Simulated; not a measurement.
# OsI: what a guessed cell relaxes into, part 2 of 4

Aim: relax a trial structure of OsI and see where it ends.

DFT PBE, scalar-relativistic, plane waves, PAW. Earlier steps stand in the parts before.

### 3 A loose first relaxation

File input.yaml:

```yaml
crystal:
  lattice:
    - [3.840466, 0.0, 0.0]
    - [0.0, 3.840466, 0.0]
    - [0.0, 0.0, 3.840466]
  atoms:
    - { symbol: Os, position: [0.5, 0.5, 0.5], spin: 1.0 }
    - { symbol: I, position: [0.0, 0.0, 0.0] }
basis:
  ecutwfc: 420
kpoints:
  mp_grid: { grid: [4, 4, 4] }
hamiltonian:
  xc: pbe
scf:
  occupations: { method: gaussian, width: 0.1 }
  lower_state_search: "off"
output:
  forces: true
  stress: true
  eigenvalues: true
  populations: true
magnetization:
  spin_polarized: true
relax:
  adjacent_minimum: "off"
  f_tol: 0.04
  max_steps: 70
  cell: { stress_tol: 0.4 }
```

Started as:

```
dft run input.yaml --threads 1 --pin off --max-ram 2048MiB --backend cpu --events-out ev --progress --plain --runs-dir out
```

Standard output:

```text
Warning: RAYON_NUM_THREADS=1 ignored (pool sized by the plan → 1); use --threads N
Engine: dft, aarch64-unknown-linux-gnu
Pseudopotentials: kind: paw
Pseudopotential: Os, paw, valence charge 16, recommended cutoff 420 eV (normal), Os.paw
Pseudopotential: I, paw, valence charge 17, recommended cutoff 420 eV (normal), I.paw
Functional definition: PBE
  parameter kappa = 0.804
  parameter beta = 0.06672455060314922
  exchange = pbe_x(kappa = kappa, mu = beta*pi^2/3)
  correlation = pbe_c(beta = beta)
Crystal: 2 atoms, lattice volume = 56.644 Å³
Basis set: ecut = 420 eV, 1141 PW (Γ), exchange–correlation on 54×54×54 points (8 copies of the dense FFT grid, shifted against one another)
Bands: 21, of which v1, the nominal top of the filled ones, is band 17 counted from 1 (16 counted from 0)
Symmetry: 48 space group operations
Space group: Pm-3m (ITA 221), of the structure as read, at distance tolerance 3.8e-5 Å
Magnetic group: BNS 221.92 (UNI 1594), of the structure as read, at distance tolerance 3.8e-5 Å
k-points: 10 of 64
Non-local potential: Os, projectors of the file, l = 0: 3, l = 1: 2, l = 2: 2, l = 3: 1
Non-local potential: I, projectors of the file, l = 0: 2, l = 1: 2, l = 2: 2, l = 3: 2
PAW form: soft (Blöchl's): semilocal exchange-correlation on the pseudo side does not see the compensation charge
PAW one-centre angular grid: Os, 590 points (default); XC on 64 Gauss nodes
PAW one-centre angular grid: I, 590 points (default); XC on 64 Gauss nodes
Initial density: superposition of atomic densities (chi_scale 0.1, normalization cell)
Starting moments: Σ|m| = 1 μB on 1 of 2 sites
Initial wavefunctions: pseudopotential atomic-orbital guess
Functional: x = pbe(κ = 0.804, μ = 0.2195149727645171), c = pbe(β = 0.06672455060314922)
SCF iter   1: F=—  HF=-18892.778003 eV  |F-HF|=—  |Δ(HF+E_count)|=         —  Δρ=3.67e-2 (↑2.52e-2 ↓3.67e-2)  dr2=4.11e0  dr2_m=1.45e-1  M=0.590 μB ∫|m|=0.781 μB  β_m=0.30  ethr=3.10e-3  ⟨swp⟩=6.0  Hψ=1932  notcnv=0
preconditioner: auto → Resta (q_TF=auto, 2.493 Å⁻¹)  ε∞=9.2  [insulator: Δε(μ)=0.201 eV  Ē_g=6.653 eV  σ=0.100 eV  W_gap=0.83  n_scr=18 (ndim 8)  ℏωp=19.1 eV  f_vac=0.000  D(μ)=1.62/eV (n_scr^D=6)  ε∞_Penn≈9.2]
spin=Collinear: Resta preconditioning applied to the charge; magnetization (m = ρ↑ − ρ↓) channel mixes plain (no charge-response kernel on spin).
SCF iter   2: F=—  HF=-18892.258177 eV  |F-HF|=—  |Δ(HF+E_count)|=   5.20e-1  Δρ=1.48e-2 (↑1.47e-2 ↓1.48e-2)  dr2=3.98e-1  dr2_m=7.48e-2  M=0.635 μB ∫|m|=0.775 μB  β_m=0.30  ethr=3.10e-3  ⟨swp⟩=2.4  Hψ=676  notcnv=0  defer=8
SCF iter   3: F=—  HF=-18892.213929 eV  |F-HF|=—  |Δ(HF+E_count)|=   4.42e-2  Δρ=1.10e-2 (↑1.10e-2 ↓7.65e-3)  dr2=5.15e-2  dr2_m=3.85e-2  M=0.636 μB ∫|m|=0.747 μB  β_m=0.30  ethr=1.21e-3  ⟨swp⟩=2.1  Hψ=510  notcnv=0  defer=8
SCF iter   4: F=—  HF=-18892.211536 eV  |F-HF|=—  |Δ(HF+E_count)|=   2.39e-3  Δρ=6.29e-3 (↑6.24e-3 ↓6.29e-3)  dr2=7.89e-3  dr2_m=1.93e-2  M=0.639 μB ∫|m|=0.729 μB  β_m=0.30  ethr=1.56e-4  ⟨swp⟩=2.2  Hψ=791  notcnv=0  defer=6
SCF iter   5: F=—  HF=-18892.214528 eV  |F-HF|=—  |Δ(HF+E_count)|=   2.99e-3  Δρ=4.92e-3 (↑4.35e-3 ↓4.92e-3)  dr2=8.36e-4  dr2_m=1.09e-2  M=0.635 μB ∫|m|=0.733 μB  β_m=0.30  ethr=2.39e-5  ⟨swp⟩=1.5  Hψ=443  notcnv=0  defer=6
SCF iter   6: F=—  HF=-18892.217372 eV  |F-HF|=—  |Δ(HF+E_count)|=   2.84e-3  Δρ=3.43e-3 (↑3.35e-3 ↓3.43e-3)  dr2=9.47e-5  dr2_m=5.96e-3  M=0.634 μB ∫|m|=0.732 μB  β_m=0.30  ethr=2.53e-6  ⟨swp⟩=2.0  Hψ=601  notcnv=0  defer=6
Mixer restart at iter 6: flushing history
spin-set hold released at iteration 6 (site moments contracting): the magnetisation degrees of freedom join the quasi-Newton model from the next iteration; the mixer history was flushed
SCF iter   7: F=—  HF=-18892.218793 eV  |F-HF|=—  |Δ(HF+E_count)|=   1.42e-3  Δρ=2.54e-3 (↑2.54e-3 ↓2.53e-3)  dr2=4.10e-5  dr2_m=3.33e-3  M=0.634 μB ∫|m|=0.732 μB  β_m=0.65  ethr=2.87e-7  ⟨swp⟩=2.0  Hψ=746  notcnv=0  defer=6
SCF iter   8: F=—  HF=-18892.221118 eV  |F-HF|=—  |Δ(HF+E_count)|=   2.32e-3  Δρ=3.92e-4 (↑3.92e-4 ↓3.32e-4)  dr2=4.60e-5  dr2_m=5.95e-5  M=0.637 μB ∫|m|=0.735 μB  β_m=0.78  ethr=1.24e-7  ⟨swp⟩=3.1  Hψ=870  notcnv=0  defer=6
SCF iter   9: F=—  HF=-18892.221181 eV  |F-HF|=—  |Δ(HF+E_count)|=   6.35e-5  Δρ=2.65e-4 (↑2.65e-4 ↓1.35e-4)  dr2=4.05e-5  dr2_m=1.84e-5  M=0.638 μB ∫|m|=0.737 μB  β_m=0.89  ethr=1.24e-7  ⟨swp⟩=2.1  Hψ=659  notcnv=0  defer=6
SCF iter  10: F=—  HF=-18892.221197 eV  |F-HF|=—  |Δ(HF+E_count)|=   1.54e-5  Δρ=4.71e-5 (↑4.71e-5 ↓3.99e-5)  dr2=4.72e-8  dr2_m=9.65e-7  M=0.640 μB ∫|m|=0.739 μB  β_m=0.94  ethr=1.23e-7  ⟨swp⟩=2.2  Hψ=592  notcnv=0  defer=6
iter 11 did not close the SCF: its close was put off for a magnetic moment that had not settled (scf_convergence_deferred on its scf_iter line)
SCF iter  11: F=-18892.221198 eV  HF=-18892.221198 eV  |F-HF|=1.61e-8  |Δ(HF+E_count)|=   1.34e-6  Δρ=8.44e-6 (↑8.44e-6 ↓8.41e-6)  dr2=4.05e-9  dr2_m=3.46e-8  M=0.641 μB ∫|m|=0.740 μB  β_m=0.97  ethr=1.43e-10  ⟨swp⟩=8.1  Hψ=1911  notcnv=0
iter 12 did not close the SCF: its close was put off for a magnetic moment that had not settled (scf_convergence_deferred on its scf_iter line)
SCF iter  12: F=-18892.221198 eV  HF=-18892.221198 eV  |F-HF|=1.81e-9  |Δ(HF+E_count)|=   3.33e-8  Δρ=2.18e-6 (↑2.18e-6 ↓2.05e-6)  dr2=1.56e-9  dr2_m=1.96e-9  M=0.641 μB ∫|m|=0.740 μB  β_m=0.93  ethr=1.23e-11  ⟨swp⟩=1.8  Hψ=1333  notcnv=0
SCF iter  13: F=-18892.221198 eV  HF=-18892.221198 eV  |F-HF|=2.18e-11  |Δ(HF+E_count)|=  6.84e-10  Δρ=3.52e-7 (↑3.52e-7 ↓1.45e-7)  dr2=7.28e-11  dr2_m=1.84e-11  M=0.641 μB ∫|m|=0.740 μB  ethr=4.71e-12  ⟨swp⟩=1.1  Hψ=1234  notcnv=0
SCF 1 converged in 13 iterations: F = -18892.221198 eV  dr2 = 7.28e-11
relax step   1: F+E_penalty+E_count = -18892.22119817 eV  Δ(F+E_penalty+E_count) = +0.000e0 eV  max|allowed force component| = 3.888e-29 eV/Å  Δτ_max = 0.0000 Å  P = -18.742 GPa  Ω = 56.644 Å³  (13 SCF iters, dr2 threshold 1.00e-7 eV, accepted)
Crystal: 2 atoms, lattice volume = 48.757 Å³
Basis set: ecut = 420 eV, 949 PW (Γ), exchange–correlation on 54×54×54 points (8 copies of the dense FFT grid, shifted against one another)
Initial density: handed on by an earlier stage of this run
Starting moments: Σ|m| = 1 μB on 1 of 2 sites; this step starts from the density that it was given
Initial wavefunctions: those handed on with the density
iter 1 solved again at ethr=6.00e-4 eV; its pass at ethr=3.10e-3 eV (dr2=1.98e-1 eV) is discarded
SCF iter   1: F=—  HF=-18893.165781 eV  |F-HF|=—  |Δ(HF+E_count)|=         —  Δρ=7.13e-3 (↑5.66e-3 ↓7.13e-3)  dr2=1.98e-1  dr2_m=2.16e-3  M=0.625 μB ∫|m|=0.728 μB  β_m=0.30  ethr=6.00e-4  ⟨swp⟩=1.0  Hψ=2475  notcnv=0
preconditioner: auto → Resta (q_TF=auto, 2.556 Å⁻¹)  ε∞=8.6  [insulator: Δε(μ)=0.326 eV  Ē_g=7.460 eV  σ=0.100 eV  W_gap=0.91  n_scr=18 (ndim 8)  ℏωp=20.6 eV  f_vac=0.000  D(μ)=0.85/eV (n_scr^D=6)  ε∞_Penn≈8.6]
spin=Collinear: Resta preconditioning applied to the charge; magnetization (m = ρ↑ − ρ↓) channel mixes plain (no charge-response kernel on spin).
SCF iter   2: F=—  HF=-18893.137294 eV  |F-HF|=—  |Δ(HF+E_count)|=   2.85e-2  Δρ=3.65e-3 (↑3.47e-3 ↓3.65e-3)  dr2=4.85e-2  dr2_m=1.20e-3  M=0.625 μB ∫|m|=0.724 μB  β_m=0.44  ethr=6.00e-4  ⟨swp⟩=1.7  Hψ=451  notcnv=0
SCF iter   3: F=—  HF=-18893.128085 eV  |F-HF|=—  |Δ(HF+E_count)|=   9.21e-3  Δρ=1.78e-3 (↑1.78e-3 ↓1.20e-3)  dr2=4.26e-3  dr2_m=2.12e-4  M=0.625 μB ∫|m|=0.719 μB  β_m=0.68  ethr=1.47e-4  ⟨swp⟩=1.6  Hψ=452  notcnv=0
SCF iter   4: F=—  HF=-18893.127329 eV  |F-HF|=—  |Δ(HF+E_count)|=   7.55e-4  Δρ=2.86e-4 (↑2.86e-4 ↓2.24e-4)  dr2=8.98e-5  dr2_m=1.91e-6  M=0.625 μB ∫|m|=0.716 μB  β_m=0.84  ethr=1.29e-5  ⟨swp⟩=2.5  Hψ=763  notcnv=0
SCF iter   5: F=—  HF=-18893.127348 eV  |F-HF|=—  |Δ(HF+E_count)|=   1.88e-5  Δρ=9.38e-5 (↑9.38e-5 ↓8.41e-5)  dr2=1.67e-5  dr2_m=4.54e-8  M=0.625 μB ∫|m|=0.716 μB  β_m=0.92  ethr=2.72e-7  ⟨swp⟩=2.3  Hψ=579  notcnv=0
SCF iter   6: F=—  HF=-18893.127349 eV  |F-HF|=—  |Δ(HF+E_count)|=   1.06e-6  Δρ=1.37e-5 (↑1.37e-5 ↓1.05e-5)  dr2=3.25e-7  dr2_m=5.18e-9  M=0.625 μB ∫|m|=0.715 μB  β_m=0.96  ethr=5.06e-8  ⟨swp⟩=2.1  Hψ=506  notcnv=0
SCF iter   7: F=-18893.127349 eV  HF=-18893.127349 eV  |F-HF|=5.45e-9  |Δ(HF+E_count)|=   1.37e-7  Δρ=3.09e-6 (↑3.09e-6 ↓2.76e-6)  dr2=1.06e-8  dr2_m=4.03e-10  M=0.625 μB ∫|m|=0.715 μB  ethr=6.06e-10  ⟨swp⟩=5.7  Hψ=1679  notcnv=0
SCF 2 converged in 7 iterations: F = -18893.127349 eV  dr2 = 1.06e-8
relax step   2: F+E_penalty+E_count = -18893.12734939 eV  Δ(F+E_penalty+E_count) = -9.062e-1 eV  max|allowed force component| = 2.681e-30 eV/Å  Δτ_max = 0.0000 Å  P = -17.104 GPa  Ω = 48.757 Å³  energy of the carried Pulay correction = +1.320e-3 eV  (7 SCF iters, dr2 threshold 2.00e-7 eV, accepted)
Crystal: 2 atoms, lattice volume = 41.638 Å³
Basis set: ecut = 420 eV, 799 PW (Γ), exchange–correlation on 54×54×54 points (8 copies of the dense FFT grid, shifted against one another)
iter 1 solved again at ethr=4.92e-4 eV; its pass at ethr=3.10e-3 eV (dr2=1.62e-1 eV) is discarded
SCF iter   1: F=—  HF=-18893.748716 eV  |F-HF|=—  |Δ(HF+E_count)|=         —  Δρ=8.01e-3 (↑5.56e-3 ↓8.01e-3)  dr2=1.63e-1  dr2_m=3.06e-3  M=0.594 μB ∫|m|=0.681 μB  β_m=0.30  ethr=4.92e-4  ⟨swp⟩=1.0  Hψ=2479  notcnv=0
preconditioner: auto → Resta (q_TF=auto, 2.625 Å⁻¹)  ε∞=8.0  [insulator: Δε(μ)=0.389 eV  Ē_g=8.405 eV  σ=0.100 eV  W_gap=0.92  n_scr=18 (ndim 8)  ℏωp=22.3 eV  f_vac=0.000  D(μ)=0.91/eV (n_scr^D=6)  ε∞_Penn≈8.0]
spin=Collinear: Resta preconditioning applied to the charge; magnetization (m = ρ↑ − ρ↓) channel mixes plain (no charge-response kernel on spin).
SCF iter   2: F=—  HF=-18893.724401 eV  |F-HF|=—  |Δ(HF+E_count)|=   2.43e-2  Δρ=4.22e-3 (↑3.59e-3 ↓4.22e-3)  dr2=4.40e-2  dr2_m=1.28e-3  M=0.609 μB ∫|m|=0.686 μB  β_m=0.45  ethr=4.92e-4  ⟨swp⟩=1.8  Hψ=448  notcnv=0
SCF iter   3: F=—  HF=-18893.715964 eV  |F-HF|=—  |Δ(HF+E_count)|=   8.44e-3  Δρ=1.75e-3 (↑1.75e-3 ↓1.31e-3)  dr2=3.25e-3  dr2_m=1.41e-4  M=0.618 μB ∫|m|=0.689 μB  β_m=0.72  ethr=1.33e-4  ⟨swp⟩=1.9  Hψ=493  notcnv=0
SCF iter   4: F=—  HF=-18893.715436 eV  |F-HF|=—  |Δ(HF+E_count)|=   5.28e-4  Δρ=3.23e-4 (↑3.23e-4 ↓2.07e-4)  dr2=1.01e-4  dr2_m=4.87e-6  M=0.619 μB ∫|m|=0.688 μB  β_m=0.86  ethr=9.85e-6  ⟨swp⟩=2.0  Hψ=722  notcnv=0
SCF iter   5: F=—  HF=-18893.715441 eV  |F-HF|=—  |Δ(HF+E_count)|=   5.43e-6  Δρ=9.56e-5 (↑8.84e-5 ↓9.56e-5)  dr2=1.46e-5  dr2_m=5.56e-8  M=0.620 μB ∫|m|=0.688 μB  β_m=0.93  ethr=3.08e-7  ⟨swp⟩=2.0  Hψ=577  notcnv=0
SCF iter   6: F=—  HF=-18893.715441 eV  |F-HF|=—  |Δ(HF+E_count)|=   1.81e-8  Δρ=2.22e-5 (↑1.90e-5 ↓2.22e-5)  dr2=6.83e-7  dr2_m=8.92e-9  M=0.620 μB ∫|m|=0.688 μB  β_m=0.91  ethr=4.44e-8  ⟨swp⟩=1.9  Hψ=522  notcnv=0
SCF iter   7: F=-18893.715441 eV  HF=-18893.715441 eV  |F-HF|=8.66e-9  |Δ(HF+E_count)|=   5.05e-9  Δρ=3.81e-6 (↑3.81e-6 ↓3.26e-6)  dr2=2.04e-8  dr2_m=7.22e-10  M=0.620 μB ∫|m|=0.688 μB  ethr=6.06e-10  ⟨swp⟩=5.9  Hψ=1670  notcnv=0
SCF 3 converged in 7 iterations: F = -18893.715441 eV  dr2 = 2.04e-8
relax step   3: F+E_penalty+E_count = -18893.71544146 eV  Δ(F+E_penalty+E_count) = -5.881e-1 eV  max|allowed force component| = 3.681e-30 eV/Å  Δτ_max = 0.0000 Å  P = -7.139 GPa  Ω = 41.638 Å³  energy of the carried Pulay correction = +2.694e-3 eV  (7 SCF iters, dr2 threshold 2.00e-7 eV, accepted)
[... 12 lines left out ...]
relax step   4: F+E_penalty+E_count = -18893.74153472 eV  Δ(F+E_penalty+E_count) = -2.609e-2 eV  max|allowed force component| = 5.476e-29 eV/Å  Δτ_max = 0.0000 Å  P = +6.525 GPa  Ω = 37.709 Å³  energy of the carried Pulay correction = +3.541e-3 eV  (6 SCF iters, dr2 threshold 2.00e-7 eV, accepted)
[... 12 lines left out ...]
relax step   5: F+E_penalty+E_count = -18893.77180695 eV  Δ(F+E_penalty+E_count) = -3.027e-2 eV  max|allowed force component| = 1.959e-29 eV/Å  Δτ_max = 0.0000 Å  P = +0.005 GPa  Ω = 39.279 Å³  energy of the carried Pulay correction = +3.194e-3 eV  (6 SCF iters, dr2 threshold 2.00e-7 eV, accepted)
Basis set: ecut = 420 eV, 751 PW (Γ), exchange–correlation on 48×48×48 points (8 copies of the dense FFT grid, shifted against one another)
Initial wavefunctions: pseudopotential atomic-orbital guess (no wavefunctions were taken with the density)
iter 1 solved again at ethr=1.16e-7 eV; its pass at ethr=3.10e-3 eV (dr2=3.82e-5 eV) is discarded
SCF iter   1: F=—  HF=-18893.768955 eV  |F-HF|=—  |Δ(HF+E_count)|=         —  Δρ=2.62e-4 (↑2.62e-4 ↓2.44e-4)  dr2=1.21e-5  dr2_m=6.90e-7  M=0.594 μB ∫|m|=0.658 μB  β_m=0.30  ethr=1.16e-7  ⟨swp⟩=3.1  Hψ=3200  notcnv=0
preconditioner: auto → Resta (q_TF=auto, 2.650 Å⁻¹)  ε∞=7.8  [insulator: Δε(μ)=0.313 eV  Ē_g=8.809 eV  σ=0.100 eV  W_gap=0.92  n_scr=18 (ndim 8)  ℏωp=22.9 eV  f_vac=0.000  D(μ)=0.88/eV (n_scr^D=6)  ε∞_Penn≈7.8]
spin=Collinear: Resta preconditioning applied to the charge; magnetization (m = ρ↑ − ρ↓) channel mixes plain (no charge-response kernel on spin).
SCF iter   2: F=—  HF=-18893.768961 eV  |F-HF|=—  |Δ(HF+E_count)|=   6.30e-6  Δρ=1.87e-4 (↑1.87e-4 ↓1.73e-4)  dr2=5.94e-6  dr2_m=3.63e-7  M=0.594 μB ∫|m|=0.658 μB  β_m=0.64  ethr=3.66e-8  ⟨swp⟩=1.1  Hψ=421  notcnv=0
SCF iter   3: F=—  HF=-18893.768968 eV  |F-HF|=—  |Δ(HF+E_count)|=   6.41e-6  Δρ=9.66e-6 (↑9.66e-6 ↓9.59e-6)  dr2=2.25e-8  dr2_m=1.85e-9  M=0.594 μB ∫|m|=0.658 μB  β_m=0.69  ethr=1.80e-8  ⟨swp⟩=2.0  Hψ=742  notcnv=0
SCF iter   4: F=—  HF=-18893.768972 eV  |F-HF|=—  |Δ(HF+E_count)|=   4.59e-6  Δρ=1.92e-6 (↑1.69e-6 ↓1.92e-6)  dr2=1.96e-9  dr2_m=8.80e-11  M=0.594 μB ∫|m|=0.658 μB  β_m=0.85  ethr=3.88e-12  ⟨swp⟩=6.0  Hψ=1800  notcnv=0
SCF iter   5: F=-18893.768972 eV  HF=-18893.768972 eV  |F-HF|=2.40e-10  |Δ(HF+E_count)|=  6.48e-10  Δρ=6.42e-7 (↑3.27e-7 ↓6.42e-7)  dr2=3.72e-10  dr2_m=1.59e-11  M=0.594 μB ∫|m|=0.658 μB  ethr=3.88e-12  ⟨swp⟩=4.0  Hψ=1312  notcnv=0
SCF 6 converged in 5 iterations: F = -18893.768972 eV  dr2 = 3.72e-10
relax step   6: F+E_penalty+E_count = -18893.76897233 eV  Δ(F+E_penalty+E_count) = +2.835e-3 eV  max|allowed force component| = 2.656e-29 eV/Å  Δτ_max = 0.0000 Å  P = -0.017 GPa  Ω = 39.279 Å³  stress off target by 1.74e-2 GPa  SCF on the basis re-selected at this cell (its energy is not comparable with the rows above)  (5 SCF iters)
basis re-selected at this cell: Δ(F+E_penalty+E_count) = +2.835e-3 eV, ΔP = -0.023 GPa vs the last step (what re-selecting the basis moved, of the pressure what is left beyond the Pulay correction that the steps carried, after the strain that the cell walked since its last selection, with what the two solves' SCF thresholds leave and, on support functions, any second-order correction that the steps lacked; it is no measure of the basis error at this ecutwfc). The dense FFT grid was sized anew with the basis: this SCF ran on 24×24×24 points, the steps before it on 27×27×27, so part of this shift can come from that change (see relax.cell in the input reference). This SCF's stress stands 1.74e-2 GPa from its target on what of the cell is left free (relax.cell.stress_tol is 4.00e-1 GPa) and its largest allowed force component is 2.66e-29 eV/Å (relax.f_tol is 4.00e-2 eV/Å): within both
SCF converged after 5 iterations
Magnetization: 0.5939 μB (16.7969 up, 16.2031 down)
Absolute magnetization: 0.6584 μB (∫|ρ↑−ρ↓|, with the PAW one-centre terms)
Spin contamination: 0.0040 ħ² per cell (⟨S²⟩ above its minimum at these occupations)
Per-site moments (μB) at R_I (Å): [(0.5998158265011336, 1.2143396453157973), (-0.013766290449735645, 1.2143396453157973)]
Free energy (F): -18893.768972 eV
Harris-Foulkes:  -18893.768972 eV  (|F-HF|=2.40e-10)
Internal energy: -18893.764572 eV  (E = F + TS)
E sigma→0 (E₀):  -18893.766772 eV
Entropy (-TS):   -0.004401 eV (-2.200 meV/atom)
Fermi energy:    18.939963 eV
--- Per-component energies (eV) ---
  E_band       = -378.329218
  E_kinetic    = 759.177605
  E_local      = -2266.901022  (includes V_loc(G=0)·N_el)
  E_nonlocal   = -95.776897
  E_hartree    = 1130.163542
  E_xc         = -395.960967
  E_vxc        = -414.125114  (∫ρ·V_xc dr)
  E_paw        = -13825.262536  (= ΣΔE_a)
  E_vpaw       = -621.030264  (= ΣTr[D̂ρ^β])
  E_aug_tail   = -0.000040  (compensation charges beyond the density's cutoff)
  E_ewald      = -4199.204256
  E_smearing   = -0.004401  (= −TS)
  E_closure    = -0.000000  (closes the sum)
  Σ components = -18893.768972   (vs F -18893.768972, Δ=0.00e0)
--- Forces (eV/Å), atoms counted from 1 ---
  atom   1  Os     0.00000000     0.00000000    -0.00000000
  atom   2  I      0.00000000     0.00000000    -0.00000000
  max |Σ_I F_I| component: 5.63e-29 eV/Å
--- Stress (GPa, compression-positive) ---
       -0.017396       0.000000      -0.000000
        0.000000      -0.017396      -0.000000
       -0.000000      -0.000000      -0.017396
  P = ⅓ Tr σ = -0.0174 GPa (-0.174 kbar)
--- Band table (eV; the first three rows and the last of 20) ---
  k-point 0 ↑: bands = ["-67.1006", "-28.7967", "-28.7967", "-28.7710", "-28.7710", "-28.7710", "-26.6187", "-26.6187", "-26.6187", "1.7455", "14.7360", "14.7360", "15.4590", "15.4590", "15.4590", "17.6525", "17.6525", "17.6525", "18.3207", "25.5860", "25.5860"]
  k-point 1 ↑: bands = ["-67.1000", "-28.7965", "-28.7900", "-28.7740", "-28.7740", "-28.7709", "-26.6444", "-26.6149", "-26.6149", "2.3388", "11.3763", "14.6791", "14.6791", "15.0109", "16.6600", "17.7171", "19.0453", "19.0453", "20.8701", "24.0640", "27.1275"]
  k-point 2 ↑: bands = ["-67.0994", "-28.7963", "-28.7833", "-28.7770", "-28.7770", "-28.7707", "-26.6699", "-26.6110", "-26.6110", "3.1590", "9.1328", "14.1789", "14.1789", "15.3310", "17.7835", "18.4511", "20.6994", "20.6994", "22.3226", "22.8619", "23.7068"]
  k-point 9 ↓: bands = ["-66.7916", "-28.7833", "-28.7833", "-28.7833", "-28.7774", "-28.7774", "-26.2638", "-26.2638", "-26.2638", "5.0877", "10.9616", "10.9616", "10.9616", "19.4281", "19.4281", "19.4602", "19.4602", "19.4602", "20.9951", "20.9951", "20.9951"]
--- Relaxed structure (5 steps of the walk, 5 accepted, 1 SCFs on fresh bases) ---
  F+E_penalty+E_count = -18893.76897233 eV   max|allowed force component| = 2.656e-29 eV/Å   (the final SCF, on the basis selected at the relaxed cell)
  cell:  # Å, volume = 39.2787 Å³
    - [3.399269435688293, -1.7328354056921615e-33, 8.9876730738071e-34]
    - [-1.7328354056921615e-33, 3.399269435688293, 0.0]
    - [1.9259299443872355e-33, 0.0, 3.399269435688293]
  atoms:
    - { symbol: Os, position: [0.49999999999999994, 0.49999999999999994, 0.49999999999999994] }
    - { symbol: I, position: [4.1790283274427686e-36, -1.1492327899512425e-35, -1.0447570817934654e-36] }
--- Löwdin populations: 2 sites ---
  site symbol       q [e]    m [muB]
     0     Os     16.1384     0.6223
     1      I     16.5108    -0.0062
  spilling = 0.010629 (of n_electrons = 33.000000)
```

Run time: 20 s. Hardware: 1 thread of Arm Neoverse N1, shared host; peak memory 0.35 GiB.

The steps of the relaxation:

```
step  E - E(step 1) (eV/cell)  largest force component (eV/Å)  pressure (GPa)  volume (Å³)
   1                   0.0000                          0.0000          -18.74        56.64
   2                  -0.9062                          0.0000          -17.10        48.76
   3                  -1.4942                          0.0000           -7.14        41.64
   4                  -1.5203                          0.0000            6.52        37.71
   5                  -1.5506                          0.0000            0.01        39.28
   6                  -1.5478                          0.0000           -0.02        39.28
```

Step 1 is the start. Step 6 repeats the geometry before it on a plane-wave basis chosen anew for that cell, so its energy need not be comparable with the rows above.

|  | before | after | change |
| --- | --- | --- | --- |
| a (Å) | 3.840 | 3.399 | -11.5 % |
| b (Å) | 3.840 | 3.399 | -11.5 % |
| c (Å) | 3.840 | 3.399 | -11.5 % |
| volume (Å³/atom) | 28.32 | 19.64 | -30.7 % |
| shortest distance (Å) | 3.326 | 2.944 | -11.5 % |
| space group (0.01 Å) | Pm-3m | Pm-3m | same |

Forces and stress were held to the start's 48 operations: a distortion of lower symmetry was not tested.

By site:

```
atom  moment in the atom's sphere (μB)  Löwdin electrons
 Os1                              0.60             16.14
  I2                             -0.01             16.51
```

The Löwdin counts miss 0.35 of the 33 electrons, which the atomic orbitals do not span, so they are no charges.

[end of part 2 of 4]
